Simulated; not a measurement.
# Sc2Si3Se: a trial structure relaxed, part 2 of 2

The task: take a trial cell of Sc2Si3Se to zero force and stress.

DFT PBE, scalar-relativistic, plane waves, PAW. The steps go on from the part before.

## Step 4: Spin check on a coarse mesh

The input, input.yaml:

```yaml
crystal:
  lattice:
    - [4.8641547014, 0.0, 0.0]
    - [-2.4320773507, 4.2124815393, 0.0]
    - [0.0, 0.0, 8.0665159967]
  atoms:
    - { symbol: Sc, position: [0.0, 0.0, 0.305645328], spin: 1.0 }
    - { symbol: Sc, position: [0.0, 0.0, 0.694354672], spin: 1.0 }
    - { symbol: Si, position: [0.5, 0.0, 0.5] }
    - { symbol: Si, position: [0.0, 0.5, 0.5] }
    - { symbol: Si, position: [0.5, 0.5, 0.5] }
    - { symbol: Se, position: [0.0, 0.0, 0.0] }
basis:
  ecutwfc: 420
kpoints:
  mp_grid: { grid: [6, 6, 2] }
hamiltonian:
  xc: pbe
scf:
  occupations: { method: gaussian, width: 0.1 }
  lower_state_search: "off"
output:
  forces: true
  stress: true
  eigenvalues: true
  populations: true
magnetization:
  spin_polarized: true
```

Run with:

```
$ dft run input.yaml --threads 1 --pin off --max-ram 2560MiB --backend cpu --events-out ev --progress --plain --runs-dir out
```

Log, shortened:

```text
[...]
SCF converged after 20 iterations
Magnetization: 0.1982 μB (25.0991 up, 24.9009 down)
Absolute magnetization: 0.2156 μB (∫|ρ↑−ρ↓|, with the PAW one-centre terms)
Spin contamination: 0.0002 ħ² per cell (⟨S²⟩ above its minimum at these occupations)
Per-site moments (μB) at R_I (Å): [(0.025499866337658078, 1.017015832646805), (0.025499866337658186, 1.0170158326468053), (0.01167062380143398, 1.0032319071578066), (0.011670623801434184, 1.0032319071578066), (0.011670623801434125, 1.0032319071578066), (-0.00212507990175551, 1.017015832646805)]
Free energy (F): -11649.645178 eV
[...]
E sigma→0 (E₀):  -11649.630702 eV
Entropy (-TS):   -0.028953 eV (-4.825 meV/atom)
Fermi energy:    5.403493 eV
[...]
--- Forces (eV/Å), atoms counted from 1 ---
  atom   1  Sc     0.00000000    -0.00000000     0.00278236
  atom   2  Sc     0.00000000    -0.00000000    -0.00278236
  atom   3  Si     0.00000000     0.00000000     0.00000000
  atom   4  Si     0.00000000     0.00000000     0.00000000
  atom   5  Si    -0.00000000     0.00000000     0.00000000
  atom   6  Se     0.00000000    -0.00000000     0.00000000
[...]
--- Stress (GPa, compression-positive) ---
        0.026890      -0.000000       0.000000
        0.000000       0.026890       0.000000
        0.000000       0.000000      -0.000780
  P = ⅓ Tr σ = 0.0177 GPa (0.177 kbar)
--- Band table (eV; the first three rows and the last of 28) ---
[...]
--- Löwdin populations: 6 sites ---
  site symbol       q [e]    m [muB]
     0     Sc     10.2214     0.0501
     1     Sc     10.2214     0.0501
     2     Si      4.2184     0.0318
     3     Si      4.2184     0.0318
     4     Si      4.2184     0.0318
     5     Se     16.5214    -0.0042
  spilling = 0.007615 (of n_electrons = 50.000000)
```

Run time: 42 s. Hardware: 1 thread of AMD EPYC, shared host; peak memory 0.56 GiB.

Per atom:

| atom | moment in the atom's sphere (μB) | Löwdin electrons |
| --- | --- | --- |
| Sc1 | 0.03 | 10.22 |
| Sc2 | 0.03 | 10.22 |
| Si3 | 0.01 | 4.22 |
| Si4 | 0.01 | 4.22 |
| Si5 | 0.01 | 4.22 |
| Se6 | 0.00 | 16.52 |

The Löwdin counts miss 0.38 of the 50 electrons, which the atomic orbitals do not span, so they are no charges.

The same cell is solved with trial moments on Sc. The largest site moment that stays is 0.03 μB and the cell's total 0.20 μB. The workflow keeps spin only above 0.25 μB on a site, so the next run goes without spin.

## Step 5: Full relaxation

The end of the coarse run is made exact in the group found at a tolerance of 0.06 Å and reduced to its primitive cell.

The input, input.yaml:

```yaml
crystal:
  lattice:
    - [4.8641547014, 0.0, 0.0]
    - [-2.4320773507, 4.2124815393, 0.0]
    - [0.0, 0.0, 8.0665159967]
  atoms:
    - { symbol: Sc, position: [0.0, 0.0, 0.305645328] }
    - { symbol: Sc, position: [0.0, 0.0, 0.694354672] }
    - { symbol: Si, position: [0.5, 0.0, 0.5] }
    - { symbol: Si, position: [0.0, 0.5, 0.5] }
    - { symbol: Si, position: [0.5, 0.5, 0.5] }
    - { symbol: Se, position: [0.0, 0.0, 0.0] }
basis:
  ecutwfc: 420
kpoints:
  mp_grid: { grid: [12, 12, 6] }
hamiltonian:
  xc: pbe
scf:
  occupations: { method: gaussian, width: 0.1 }
output:
  forces: true
  stress: true
  eigenvalues: true
  write_density: true
  write_potential: true
  elf: true
  volumetric_format: npy
relax:
  adjacent_minimum: "off"
  f_tol: 0.01
  max_steps: 80
  cell: { stress_tol: 0.05 }
```

Run with:

```
$ dft run input.yaml --threads 1 --pin off --max-ram 2560MiB --backend cpu --events-out ev --progress --plain --runs-dir out
```

Log:

```text
Warning: RAYON_NUM_THREADS=1 ignored (pool sized by the plan → 1); use --threads N
[... 10 set-up lines as earlier in the session ...]
Crystal: 6 atoms, lattice volume = 165.284 Å³
Basis set: ecut = 420 eV, 3237 PW (Γ), exchange–correlation on 72×72×108 points (8 copies of the dense FFT grid, shifted against one another)
Bands: 31, of which v1, the nominal top of the filled ones, is band 25 counted from 1 (24 counted from 0)
[... 1 set-up line as earlier in the session ...]
Space group: P6/mmm (ITA 191), of the structure as read, at distance tolerance 5.5e-5 Å
k-points: 76 of 864
[... 10 set-up lines as earlier in the session ...]
SCF iter   1: F=—  HF=-11649.604822 eV  |F-HF|=—  |Δ(HF+E_count)|=         —  Δρ=3.61e-3  dr2=3.95e-2  ethr=1.77e-3  ⟨swp⟩=6.4  Hψ=10588  notcnv=0
preconditioner: auto → LDOS  [metal: Δε(μ)=0.004 eV  Ē_g=5.877 eV  σ=0.100 eV  W_gap=0.02  n_scr=34 (ndim 8)  ℏωp=14.1 eV  f_vac=0.147  D(μ)=5.71/eV (n_scr^D=36)  β→1.0]
SCF iter   2: F=—  HF=-11649.602186 eV  |F-HF|=—  |Δ(HF+E_count)|=   2.64e-3  Δρ=1.62e-3  dr2=7.96e-3  ethr=7.91e-5  ⟨swp⟩=2.1  Hψ=3926  notcnv=0  defer=24
SCF iter   3: F=—  HF=-11649.602242 eV  |F-HF|=—  |Δ(HF+E_count)|=   5.53e-5  Δρ=8.11e-4  dr2=2.47e-3  ethr=1.59e-5  ⟨swp⟩=2.0  Hψ=4056  notcnv=0  defer=24
SCF iter   4: F=—  HF=-11649.601759 eV  |F-HF|=—  |Δ(HF+E_count)|=   4.83e-4  Δρ=2.88e-4  dr2=2.42e-4  ethr=4.95e-6  ⟨swp⟩=2.0  Hψ=4006  notcnv=0  defer=24
SCF iter   5: F=—  HF=-11649.601740 eV  |F-HF|=—  |Δ(HF+E_count)|=   1.89e-5  Δρ=9.85e-5  dr2=4.38e-5  ethr=4.85e-7  ⟨swp⟩=2.9  Hψ=4154  notcnv=0  defer=24
SCF iter   6: F=—  HF=-11649.601743 eV  |F-HF|=—  |Δ(HF+E_count)|=   2.90e-6  Δρ=2.91e-5  dr2=3.38e-6  ethr=8.76e-8  ⟨swp⟩=2.0  Hψ=2903  notcnv=0  defer=25
SCF iter   7: F=-11649.601743 eV  HF=-11649.601743 eV  |F-HF|=1.45e-8  |Δ(HF+E_count)|=   1.25e-7  Δρ=6.57e-6  dr2=8.74e-8  ethr=2.00e-10  ⟨swp⟩=13.5  Hψ=19920  notcnv=0
SCF 1 converged in 7 iterations: F = -11649.601743 eV  dr2 = 8.74e-8
relax step   1: F+E_penalty+E_count = -11649.60174301 eV  Δ(F+E_penalty+E_count) = +0.000e0 eV  max|allowed force component| = 4.599e-2 eV/Å  Δτ_max = 0.0000 Å  P = -0.051 GPa  Ω = 165.284 Å³  (7 SCF iters, dr2 threshold 1.00e-7 eV, accepted)
Crystal: 6 atoms, lattice volume = 164.783 Å³
[... 2 set-up lines as earlier in the session ...]
iter 1 solved again at ethr=5.84e-6 eV; its pass at ethr=3.10e-3 eV (dr2=2.92e-3 eV) is discarded
SCF iter   1: F=—  HF=-11649.601894 eV  |F-HF|=—  |Δ(HF+E_count)|=         —  Δρ=8.27e-4  dr2=3.05e-3  ethr=5.84e-6  ⟨swp⟩=2.0  Hψ=11993  notcnv=0
preconditioner: auto → LDOS  [metal: Δε(μ)=0.007 eV  Ē_g=5.874 eV  σ=0.100 eV  W_gap=0.04  n_scr=34 (ndim 8)  ℏωp=14.2 eV  f_vac=0.149  D(μ)=5.58/eV (n_scr^D=36)  β→1.0]
SCF iter   2: F=—  HF=-11649.601404 eV  |F-HF|=—  |Δ(HF+E_count)|=   4.89e-4  Δρ=6.21e-4  dr2=9.13e-4  ethr=5.84e-6  ⟨swp⟩=2.0  Hψ=3768  notcnv=0
SCF iter   3: F=—  HF=-11649.601207 eV  |F-HF|=—  |Δ(HF+E_count)|=   1.97e-4  Δρ=1.33e-4  dr2=6.04e-5  ethr=1.83e-6  ⟨swp⟩=2.0  Hψ=3743  notcnv=0
SCF iter   4: F=—  HF=-11649.601216 eV  |F-HF|=—  |Δ(HF+E_count)|=   8.92e-6  Δρ=3.96e-5  dr2=6.00e-6  ethr=1.21e-7  ⟨swp⟩=2.0  Hψ=4113  notcnv=0
SCF iter   5: F=—  HF=-11649.601215 eV  |F-HF|=—  |Δ(HF+E_count)|=   3.07e-7  Δρ=2.06e-5  dr2=1.18e-6  ethr=1.20e-8  ⟨swp⟩=2.0  Hψ=4148  notcnv=0
SCF iter   6: F=-11649.601215 eV  HF=-11649.601215 eV  |F-HF|=1.36e-8  |Δ(HF+E_count)|=   1.31e-7  Δρ=6.13e-6  dr2=8.83e-8  ethr=2.64e-10  ⟨swp⟩=9.1  Hψ=18421  notcnv=0
SCF 2 converged in 6 iterations: F = -11649.601215 eV  dr2 = 8.83e-8
relax step   2: F+E_penalty+E_count = -11649.60121512 eV  Δ(F+E_penalty+E_count) = +5.279e-4 eV  max|allowed force component| = 9.961e-2 eV/Å  Δτ_max = 0.0112 Å  P = +0.113 GPa  Ω = 164.783 Å³  energy of the carried Pulay correction = +5.406e-5 eV  (6 SCF iters, dr2 threshold 1.32e-7 eV, rejected (line search))
Crystal: 6 atoms, lattice volume = 165.106 Å³
iter 1 solved again at ethr=2.37e-6 eV; its pass at ethr=3.10e-3 eV (dr2=1.18e-3 eV) is discarded
SCF iter   1: F=—  HF=-11649.602319 eV  |F-HF|=—  |Δ(HF+E_count)|=         —  Δρ=5.22e-4  dr2=1.21e-3  ethr=2.37e-6  ⟨swp⟩=2.3  Hψ=11530  notcnv=0
preconditioner: auto → LDOS  [metal: Δε(μ)=0.001 eV  Ē_g=5.883 eV  σ=0.100 eV  W_gap=0.01  n_scr=34 (ndim 8)  ℏωp=14.2 eV  f_vac=0.148  D(μ)=5.85/eV (n_scr^D=36)  β→1.0]
SCF iter   2: F=—  HF=-11649.602120 eV  |F-HF|=—  |Δ(HF+E_count)|=   1.99e-4  Δρ=3.97e-4  dr2=3.73e-4  ethr=2.37e-6  ⟨swp⟩=2.0  Hψ=3768  notcnv=0
SCF iter   3: F=—  HF=-11649.602047 eV  |F-HF|=—  |Δ(HF+E_count)|=   7.26e-5  Δρ=8.86e-5  dr2=2.68e-5  ethr=7.45e-7  ⟨swp⟩=2.0  Hψ=3738  notcnv=0
SCF iter   4: F=—  HF=-11649.602047 eV  |F-HF|=—  |Δ(HF+E_count)|=   1.58e-7  Δρ=2.58e-5  dr2=2.49e-6  ethr=5.36e-8  ⟨swp⟩=2.0  Hψ=4099  notcnv=0
SCF iter   5: F=—  HF=-11649.602057 eV  |F-HF|=—  |Δ(HF+E_count)|=   9.76e-6  Δρ=1.28e-5  dr2=4.43e-7  ethr=4.98e-9  ⟨swp⟩=2.0  Hψ=4154  notcnv=0
SCF iter   6: F=—  HF=-11649.602057 eV  |F-HF|=—  |Δ(HF+E_count)|=   4.39e-8  Δρ=4.17e-6  dr2=4.19e-8  ethr=8.86e-10  ⟨swp⟩=2.0  Hψ=4138  notcnv=0
SCF iter   7: F=—  HF=-11649.602057 eV  |F-HF|=—  |Δ(HF+E_count)|=   1.38e-8  Δρ=1.52e-6  dr2=4.02e-9  ethr=8.39e-11  ⟨swp⟩=2.2  Hψ=3410  notcnv=0
SCF iter   8: F=—  HF=-11649.602057 eV  |F-HF|=—  |Δ(HF+E_count)|=   1.53e-9  Δρ=3.30e-7  dr2=1.09e-10  ethr=8.04e-12  ⟨swp⟩=2.8  Hψ=4243  notcnv=0
SCF iter   9: F=-11649.602057 eV  HF=-11649.602057 eV  |F-HF|=9.09e-12  |Δ(HF+E_count)|=  9.64e-11  Δρ=8.46e-8  dr2=1.92e-11  ethr=1.00e-12  ⟨swp⟩=6.6  Hψ=10988  notcnv=0
SCF 3 converged in 9 iterations: F = -11649.602057 eV  dr2 = 1.92e-11
relax step   3: F+E_penalty+E_count = -11649.60205721 eV  Δ(F+E_penalty+E_count) = -3.142e-4 eV  max|allowed force component| = 1.964e-3 eV/Å  Δτ_max = 0.0040 Å  P = +0.009 GPa  Ω = 165.106 Å³  energy of the carried Pulay correction = +1.917e-5 eV  (9 SCF iters, accepted)
Initial wavefunctions: pseudopotential atomic-orbital guess (no wavefunctions were taken with the density)
iter 1 solved again at ethr=2.86e-7 eV; its pass at ethr=3.10e-3 eV (dr2=1.43e-4 eV) is discarded
SCF iter   1: F=—  HF=-11649.602024 eV  |F-HF|=—  |Δ(HF+E_count)|=         —  Δρ=2.68e-6  dr2=3.97e-9  ethr=2.86e-7  ⟨swp⟩=4.1  Hψ=17284  notcnv=0
eigensolver tolerance schedule: the retry pair's looser diagonalisation over-reported the residual by 36018.60 of it (diagonalisation noise at an unbounded share of the residual, at the tolerance the schedule requests for it); recorded, not acted on — ethr = c·dr2/N_el stays at c = 1.0e-1
preconditioner: auto → LDOS  [metal: Δε(μ)=0.002 eV  Ē_g=5.880 eV  σ=0.100 eV  W_gap=0.01  n_scr=34 (ndim 8)  ℏωp=14.2 eV  f_vac=0.149  D(μ)=5.82/eV (n_scr^D=36)  β→1.0]
SCF iter   2: F=—  HF=-11649.602037 eV  |F-HF|=—  |Δ(HF+E_count)|=   1.28e-5  Δρ=2.19e-6  dr2=5.52e-9  ethr=7.94e-12  ⟨swp⟩=4.2  Hψ=7186  notcnv=0
SCF iter   3: F=—  HF=-11649.602037 eV  |F-HF|=—  |Δ(HF+E_count)|=  7.24e-10  Δρ=1.02e-6  dr2=6.94e-10  ethr=7.94e-12  ⟨swp⟩=2.0  Hψ=3196  notcnv=0
SCF iter   4: F=—  HF=-11649.602037 eV  |F-HF|=—  |Δ(HF+E_count)|=  4.15e-10  Δρ=6.24e-7  dr2=4.04e-10  ethr=1.39e-12  ⟨swp⟩=2.0  Hψ=2849  notcnv=0
SCF iter   5: F=-11649.602037 eV  HF=-11649.602037 eV  |F-HF|=5.46e-12  |Δ(HF+E_count)|=  1.69e-10  Δρ=7.11e-8  dr2=1.24e-11  ethr=1.00e-12  ⟨swp⟩=6.6  Hψ=13242  notcnv=0
SCF 4 converged in 5 iterations: F = -11649.602037 eV  dr2 = 1.24e-11
relax step   4: F+E_penalty+E_count = -11649.60203718 eV  Δ(F+E_penalty+E_count) = +2.003e-5 eV  max|allowed force component| = 1.970e-3 eV/Å  Δτ_max = 0.0000 Å  P = +0.009 GPa  Ω = 165.106 Å³  stress off target by 1.83e-2 GPa  SCF on the basis re-selected at this cell (its energy is not comparable with the rows above)  (5 SCF iters)
basis re-selected at this cell: Δ(F+E_penalty+E_count) = +2.003e-5 eV, ΔP = -0.000 GPa vs the last step (what re-selecting the basis moved, of the pressure what is left beyond the Pulay correction that the steps carried, after the strain that the cell walked since its last selection, with what the two solves' SCF thresholds leave and, on support functions, any second-order correction that the steps lacked; it is no measure of the basis error at this ecutwfc). This SCF's stress stands 1.83e-2 GPa from its target on what of the cell is left free (relax.cell.stress_tol is 5.00e-2 GPa) and its largest allowed force component is 1.97e-3 eV/Å (relax.f_tol is 1.00e-2 eV/Å): within both
SCF converged after 5 iterations
Free energy (F): -11649.602037 eV
Harris-Foulkes:  -11649.602037 eV  (|F-HF|=5.46e-12)
Internal energy: -11649.572939 eV  (E = F + TS)
E sigma→0 (E₀):  -11649.587488 eV
Entropy (-TS):   -0.029099 eV (-4.850 meV/atom)
Fermi energy:    5.392005 eV
--- Per-component energies (eV) ---
  E_band       = -852.297444
  E_kinetic    = 765.816214
  E_local      = -5669.096330  (includes V_loc(G=0)·N_el)
  E_nonlocal   = -353.988342
  E_hartree    = 2461.516041
  E_xc         = -480.129282
  E_vxc        = -498.828916  (∫ρ·V_xc dr)
  E_paw        = -5359.627207  (= ΣΔE_a)
  E_vpaw       = -19.231754  (= ΣTr[D̂ρ^β])
  E_aug_tail   = -0.000518  (compensation charges beyond the density's cutoff)
  E_ewald      = -3014.063514
  E_smearing   = -0.029099  (= −TS)
  E_closure    = -0.000000  (closes the sum)
  Σ components = -11649.602037   (vs F -11649.602037, Δ=0.00e0)
--- Forces (eV/Å), atoms counted from 1 ---
  atom   1  Sc     0.00000000     0.00000000    -0.00196975
  atom   2  Sc    -0.00000000    -0.00000000     0.00196975
  atom   3  Si     0.00000000     0.00000000     0.00000000
  atom   4  Si    -0.00000000     0.00000000     0.00000000
  atom   5  Si    -0.00000000     0.00000000     0.00000000
  atom   6  Se    -0.00000000     0.00000000     0.00000000
  max |Σ_I F_I| component: 4.34e-19 eV/Å
--- Stress (GPa, compression-positive) ---
        0.018252       0.000000      -0.000000
        0.000000       0.018252       0.000000
       -0.000000       0.000000      -0.010838
  P = ⅓ Tr σ = 0.0086 GPa (0.086 kbar)
--- Band table (eV; the first three rows and the last of 76) ---
  k-point 0: bands = ["-44.5739", "-44.5546", "-41.2371", "-41.2203", "-41.2203", "-41.2118", "-41.2118", "-23.3281", "-23.2207", "-23.2207", "-23.1974", "-23.1974", "-23.1515", "-6.7516", "-6.3326", "-0.4173", "0.6946", "0.6946", "0.7903", "1.2357", "1.2357", "2.6104", "4.2610", "4.2610", "4.7471", "5.3059", "5.3059", "6.4284", "6.9735", "6.9735", "7.9834"]
  k-point 1: bands = ["-44.5736", "-44.5549", "-41.2371", "-41.2203", "-41.2203", "-41.2118", "-41.2118", "-23.3273", "-23.2206", "-23.2206", "-23.1975", "-23.1975", "-23.1524", "-6.7285", "-6.3565", "-0.4173", "0.6948", "0.6948", "0.8182", "1.2382", "1.2382", "2.4900", "4.2433", "4.2433", "4.8580", "5.3018", "5.3018", "6.5562", "7.0686", "7.0686", "7.9917"]
  k-point 2: bands = ["-44.5730", "-44.5556", "-41.2371", "-41.2203", "-41.2203", "-41.2118", "-41.2118", "-23.3258", "-23.2204", "-23.2204", "-23.1977", "-23.1977", "-23.1541", "-6.6697", "-6.4168", "-0.4172", "0.6952", "0.6952", "0.8823", "1.2431", "1.2431", "2.2661", "4.2089", "4.2089", "5.0619", "5.2937", "5.2937", "6.8382", "7.3309", "7.3309", "8.0083"]
  k-point 75: bands = ["-44.5724", "-44.5558", "-41.2371", "-41.2203", "-41.2203", "-41.2118", "-41.2118", "-23.3232", "-23.2244", "-23.2244", "-23.2004", "-23.2004", "-23.1546", "-6.3913", "-4.6634", "-4.6634", "-2.0308", "2.4665", "2.8561", "2.8561", "2.8914", "2.8914", "3.7451", "3.7451", "4.8557", "5.7871", "6.7697", "6.7697", "6.9810", "6.9810", "6.9843"]
--- Relaxed structure (3 steps of the walk, 2 accepted, 1 SCFs on fresh bases) ---
  F+E_penalty+E_count = -11649.60203718 eV   max|allowed force component| = 1.970e-3 eV/Å   (the final SCF, on the basis selected at the relaxed cell)
  cell:  # Å, volume = 165.1063 Å³
    - [4.865202136254004, 0.0, 0.0]
    - [-2.432601068127002, 4.213388644542286, 0.0]
    - [0.0, 0.0, 8.054364926921162]
  atoms:
    - { symbol: Sc, position: [-9.096562325441219e-39, -8.526537767937118e-39, 0.30613898790541266] }
    - { symbol: Sc, position: [-9.096562325441219e-39, -8.526537767937118e-39, 0.6938610120945873] }
    - { symbol: Si, position: [0.5, -1.68980475764572e-38, 0.5000000000000001] }
    - { symbol: Si, position: [5.551115123125783e-17, 0.5000000000000001, 0.5000000000000001] }
    - { symbol: Si, position: [0.5, 0.5000000000000001, 0.5000000000000001] }
    - { symbol: Se, position: [7.222393592500522e-38, 5.100419864820568e-38, 0.0] }
```

It took 3.4 min on 1 thread of AMD EPYC, shared host; peak memory 0.7 GiB.

The steps of the relaxation:

| step | energy from step 1 (eV/cell) | largest force component (eV/Å) | pressure (GPa) | volume (Å³) |
| --- | --- | --- | --- | --- |
| 1 | 0.0000 | 0.0460 | -0.05 | 165.28 |
| 2 | 0.0005 | 0.0996 | 0.11 | 164.78 |
| 3 | -0.0003 | 0.0020 | 0.01 | 165.11 |
| 4 | -0.0003 | 0.0020 | 0.01 | 165.11 |

Step 1 is the start. Step 4 repeats the geometry before it on a plane-wave basis chosen anew for that cell, so its energy need not be comparable with the rows above. Step 2 was tried and not accepted.

|  | before | after | change |
| --- | --- | --- | --- |
| a (Å) | 4.864 | 4.865 | 0.0 % |
| b (Å) | 4.864 | 4.865 | 0.0 % |
| c (Å) | 8.067 | 8.054 | -0.2 % |
| volume (Å³/atom) | 27.55 | 27.52 | -0.1 % |
| shortest distance (Å) | 2.432 | 2.433 | 0.0 % |
| space group (0.01 Å) | P6/mmm | P6/mmm | same |

The run keeps the 24 symmetry operations of the start, so it could not have lowered the symmetry.

Density in a lattice plane of the grid's cell (edges 4.87 and 8.05 Å, at 0.000 of the third edge), which holds Sc and Si and Se.

Values in e/Å³, 12 rows by 8 columns:
```
 2.45  0.78  0.18  0.03  0.01  0.03  0.18  0.78
 0.46  0.25  0.07  0.02  0.01  0.02  0.07  0.25
 5.07  1.47  0.08  0.04  0.03  0.04  0.08  1.47
 7.11  2.57  0.16  0.14  0.15  0.14  0.16  2.57
 0.71  0.26  0.22  0.36  0.35  0.36  0.22  0.26
 0.12  0.14  0.27  0.35  0.07  0.35  0.27  0.14
 0.71  0.26  0.22  0.36  0.35  0.36  0.22  0.26
 7.11  2.57  0.16  0.14  0.15  0.14  0.16  2.57
 5.07  1.47  0.08  0.04  0.03  0.04  0.08  1.47
 0.46  0.25  0.07  0.02  0.01  0.02  0.07  0.25
 2.45  0.78  0.18  0.03  0.01  0.03  0.18  0.78
45.28  3.11  0.27  0.04  0.01  0.04  0.27  3.11
```
Columns run along the first of these edges and rows up along the second, over one cell in 8 and 12 even steps from the bottom left corner. Atoms in the plane (fractional): Sc at (1.00, 0.31), Sc at (1.00, 0.69), Si at (0.50, 0.50), Se at (0.00, 0.00).

ELF in the same plane.

Values, 12 rows by 8 columns:
```
0.73 0.81 0.75 0.28 0.01 0.28 0.75 0.81
0.28 0.30 0.28 0.07 0.02 0.07 0.28 0.30
0.62 0.64 0.04 0.14 0.25 0.14 0.04 0.64
0.24 0.72 0.11 0.64 0.74 0.64 0.11 0.72
0.47 0.11 0.44 0.75 0.61 0.75 0.44 0.11
0.13 0.22 0.61 0.48 0.48 0.48 0.61 0.22
0.47 0.11 0.44 0.75 0.61 0.75 0.44 0.11
0.24 0.72 0.11 0.64 0.74 0.64 0.11 0.72
0.62 0.64 0.04 0.14 0.25 0.14 0.04 0.64
0.28 0.30 0.28 0.07 0.02 0.07 0.28 0.30
0.73 0.81 0.75 0.28 0.01 0.28 0.75 0.81
0.09 0.69 0.77 0.36 0.01 0.36 0.77 0.69
```
Columns run along the first of these edges and rows up along the second, over one cell in 8 and 12 even steps from the bottom left corner. Atoms in the plane (fractional): Sc at (1.00, 0.31), Sc at (1.00, 0.69), Si at (0.50, 0.50), Se at (0.00, 0.00).

Both are smooth fields of the valence electrons: close to the nuclei they are not physical.

Maxima of ELF outside the ion cores: 0.81 in the shell around Se, 0.9 Å from Se; 0.80 beside Si, off the lines to its neighbours, 1.1 Å from Si; 0.77 on the Si–Si line, 1.0 Å from Si.

## Step 6: Results

The summary covers parts 1 to 2. Changes of volume or cell count from the first structure of part 1.

```
                              quantity                                                                       value
symmetry at the end (tolerance 0.05 Å)                                                space group P6/mmm (No. 191)
                     conventional cell  a = 4.865 Å, b = 4.865 Å, c = 8.054 Å, α = 90.00°, β = 90.00°, γ = 120.00°
                                volume                                                               27.52 Å³/atom
              energy over the elements                                                               -0.24 eV/atom
                       gap on the mesh                                                                none (metal)
```

**Reading.** The space group P6/mmm (No. 191) is kept, and the volume per atom grows by 32.3 % from the first guess. It lies below the elements, which doesn't yet make it stable: competing phases were not computed in this session. No finished test with a distortion of lower symmetry is shown, so the end may be a saddle point. Other magnetic orders were not searched.
